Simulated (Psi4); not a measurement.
# CH4F2Si (SMILES C[SiH](F)F): wB97X-V/cc-pVDZ

Aim: the energy change on altering one bond length of CH4F2Si at wB97X-V/cc-pVDZ, from 2 runs. 

The calculation is run with Psi4 1.11.

1 further run of the same task is left out (it didn't finish).

### 1 The structure to begin with

CH4F2Si: 8 atoms, total charge 0, spin state singlet. As SMILES, `C[SiH](F)F`. The shape is that of a PBE0-D4/def2-TZVP optimisation.

Bond lengths: C1–Si2 1.840 Å, Si2–F3 1.591 Å, Si2–F4 1.591 Å, C1–H5 1.092 Å, C1–H6 1.093 Å, C1–H7 1.093 Å, Si2–H8 1.477 Å. Some angles: C1–Si2–F3 109.8°, C1–Si2–F4 109.8°, F3–Si2–F4 106.8°, C1–Si2–H8 114.8°, F3–Si2–H8 107.6°, F4–Si2–H8 107.6°, Si2–C1–H5 110.7°, Si2–C1–H6 110.6°, Si2–C1–H7 110.6°, H5–C1–H6 108.3°.

### 2 The energy at wB97X-V/cc-pVDZ

Input file calc.inp:

```
memory 2.2 GB

molecule mol {
  0 1
  C     -0.387100     0.881700    -0.174700
  Si     0.329300    -0.775200     0.180600
  F      1.916300    -0.678300     0.226700
  F     -0.035400    -1.783900    -0.994000
  H     -0.013400     1.269000    -1.125400
  H     -0.122700     1.591000     0.613300
  H     -1.476800     0.824400    -0.231400
  H     -0.118100    -1.385700     1.449000
  units angstrom
  symmetry c1
}

set globals {
  basis cc-pVDZ
  reference rks
  puream true
  e_convergence 1e-09
  d_convergence 1e-08
  scf_type pk
  dft_radial_points 99
  dft_spherical_points 590
}

energy('wb97x-v')
print_variables()
```

On the command line:

```sh
$ psi4 -n 1 calc.inp calc.out
```

calc.out, cut to the lines that bear on the results:

```text
[...]
  Running in c1 symmetry.
[...]
  Nuclear repulsion =  183.047944540804366
[...]
  Multiplicity = 1
[...]
  Nalpha       = 21
  Nbeta        = 21
[...]
    Number of basis functions: 80
[...]
   @RKS iter   1:  -529.54574851526445   -5.94276e-01   7.31954e-03 DIIS/ADIIS
[...]
   @RKS iter  10:  -529.69119336906385   -8.52651e-12   9.31416e-09 DIIS
[...]
    Orbital Energies [Eh]
    ---------------------
    Doubly Occupied:
       1A    -66.229256     2A    -24.765516     3A    -24.765510
       4A    -10.284887     5A     -5.463047     6A     -3.816281
       7A     -3.813624     8A     -3.810032     9A     -1.328623
      10A     -1.308153    11A     -0.852793    12A     -0.677940
      13A     -0.597743    14A     -0.588606    15A     -0.572389
      16A     -0.542200    17A     -0.526364    18A     -0.525718
      19A     -0.510123    20A     -0.497073    21A     -0.428866
[...]
  @RKS Final Energy:  -529.69119336906385
   => Energetics <=
    Nuclear Repulsion Energy =            183.0479445408043659
    One-Electron Energy =               -1097.7624315726500299
    Two-Electron Energy =                 420.3215457814670231
    DFT Exchange-Correlation Energy =     -35.4710923001680598
    Empirical Dispersion Energy =           0.0000000000000000
    VV10 Nonlocal Energy =                  0.1728401814828700
    Total Energy =                       -529.6911933690638534
[...]
 Multipole Moments:
 ------------------------------------------------------------------------------------
     Multipole            Electronic (a.u.)      Nuclear  (a.u.)        Total (a.u.)
 ------------------------------------------------------------------------------------
 L = 1.  Multiply by 2.5417464519 to convert [e a0] to [Debye]
 Dipole X            :          3.7577642           -4.2762117           -0.5184475
 Dipole Y            :         -5.1190650            5.7380870            0.6190221
 Dipole Z            :         -1.3716908            1.6399405            0.2682497
 Magnitude           :                                                    0.8508431
[...]
```

Wall time 2.9 min (1 thread of Intel Xeon Platinum 8259CL at 2.50GHz (Skylake/Cascade Lake), shared host); peak memory 1.3 GiB.

### 3 The distorted shape, same level

Input file ch4f2si.xyz:

```xyz
8
CH4F2Si
C     -0.602015     1.378759    -0.281288
Si     0.329300    -0.775200     0.180600
F      1.916300    -0.678300     0.226700
F     -0.035400    -1.783900    -0.994000
H     -0.228315     1.766059    -1.231988
H     -0.337615     2.088059     0.506712
H     -1.691715     1.321459    -0.337988
H     -0.118100    -1.385700     1.449000
```

Input file ch4f2si_ase.py:

```python
import numpy as np
from ase.calculators.psi4 import Psi4
from ase.io import read

atoms = read('ch4f2si.xyz')
calc = Psi4(atoms=atoms, method='wb97x-v', basis='cc-pVDZ', memory='2200MB', num_threads=1, charge=0, multiplicity=1, label='calc', reference='rks')
calc.psi4.set_options({'puream': True, 'e_convergence': 1e-09, 'd_convergence': 1e-08, 'scf_type': 'pk', 'dft_radial_points': 99, 'dft_spherical_points': 590})
atoms.calc = calc

print(f'energy: {atoms.get_potential_energy():.6f} eV')
```

On the command line:

```sh
$ python ch4f2si_ase.py
```

calc.dat, cut to the lines that bear on the results:

```text
[...]
  Running in c1 symmetry.
[...]
  Nuclear repulsion =  171.564865258876523
[...]
  Multiplicity = 1
[...]
  Nalpha       = 21
  Nbeta        = 21
[...]
    Number of basis functions: 80
[...]
   @RKS iter   1:  -529.47631087315369   -9.18403e-01   7.36171e-03 ADIIS/DIIS
[...]
   @RKS iter  11:  -529.63723031295501   -4.54747e-13   6.71448e-09 DIIS
[...]
    Orbital Energies [Eh]
    ---------------------
    Doubly Occupied:
       1A    -66.262607     2A    -24.779341     3A    -24.779337
       4A    -10.302305     5A     -5.490549     6A     -3.843722
       7A     -3.841246     8A     -3.838288     9A     -1.341020
      10A     -1.320616    11A     -0.811466    12A     -0.690987
      13A     -0.606308    14A     -0.594974    15A     -0.579142
      16A     -0.544991    17A     -0.531128    18A     -0.509243
      19A     -0.505541    20A     -0.500540    21A     -0.385464
[...]
  @RKS Final Energy:  -529.63723031295501
   => Energetics <=
    Nuclear Repulsion Energy =            171.5648652588765231
    One-Electron Energy =               -1074.4413751455410875
    Two-Electron Energy =                 408.4378807572961705
    DFT Exchange-Correlation Energy =     -35.3724530799651973
    Empirical Dispersion Energy =           0.0000000000000000
    VV10 Nonlocal Energy =                  0.1738518963785421
    Total Energy =                       -529.6372303129550119
[...]
 Multipole Moments:
 ------------------------------------------------------------------------------------
     Multipole            Electronic (a.u.)      Nuclear  (a.u.)        Total (a.u.)
 ------------------------------------------------------------------------------------
 L = 1.  Multiply by 2.5417464519 to convert [e a0] to [Debye]
 Dipole X            :          4.4035332           -4.8064238           -0.4028906
 Dipole Y            :         -6.6368627            6.9643705            0.3275078
 Dipole Z            :         -1.0294325            1.3769796            0.3475471
 Magnitude           :                                                    0.6247969
[...]
```

Standard output:

```text
energy: -14412.163127 eV
```

Wall time 3.2 min (1 thread of Intel Xeon Platinum 8259CL at 2.50GHz (Skylake/Cascade Lake), shared host); peak memory 1.3 GiB.

### 4 Summary of results

Level: wB97X-V/cc-pVDZ.

```
                                                          quantity          value
                                         first shape: total energy  -529.69119 Eh
                                        first shape: dipole moment         2.16 D
                                          first shape: HOMO energy      -11.67 eV
                                          first shape: LUMO energy        3.84 eV
                                        first shape: HOMO–LUMO gap       15.51 eV
                                     distorted shape: total energy  -529.63723 Eh
                                    distorted shape: dipole moment         1.59 D
                                      distorted shape: HOMO energy      -10.49 eV
                                      distorted shape: LUMO energy        2.33 eV
                                    distorted shape: HOMO–LUMO gap       12.81 eV
energy change with the C1–Si2 bond stretched from 1.840 to 2.392 Å       1.468 eV
```

With the C1–Si2 bond stretched from 1.840 to 2.392 Å the energy rises by 1.47 eV (142 kJ/mol). The first shape isn't relaxed at this level, so the change isn't measured from a minimum.
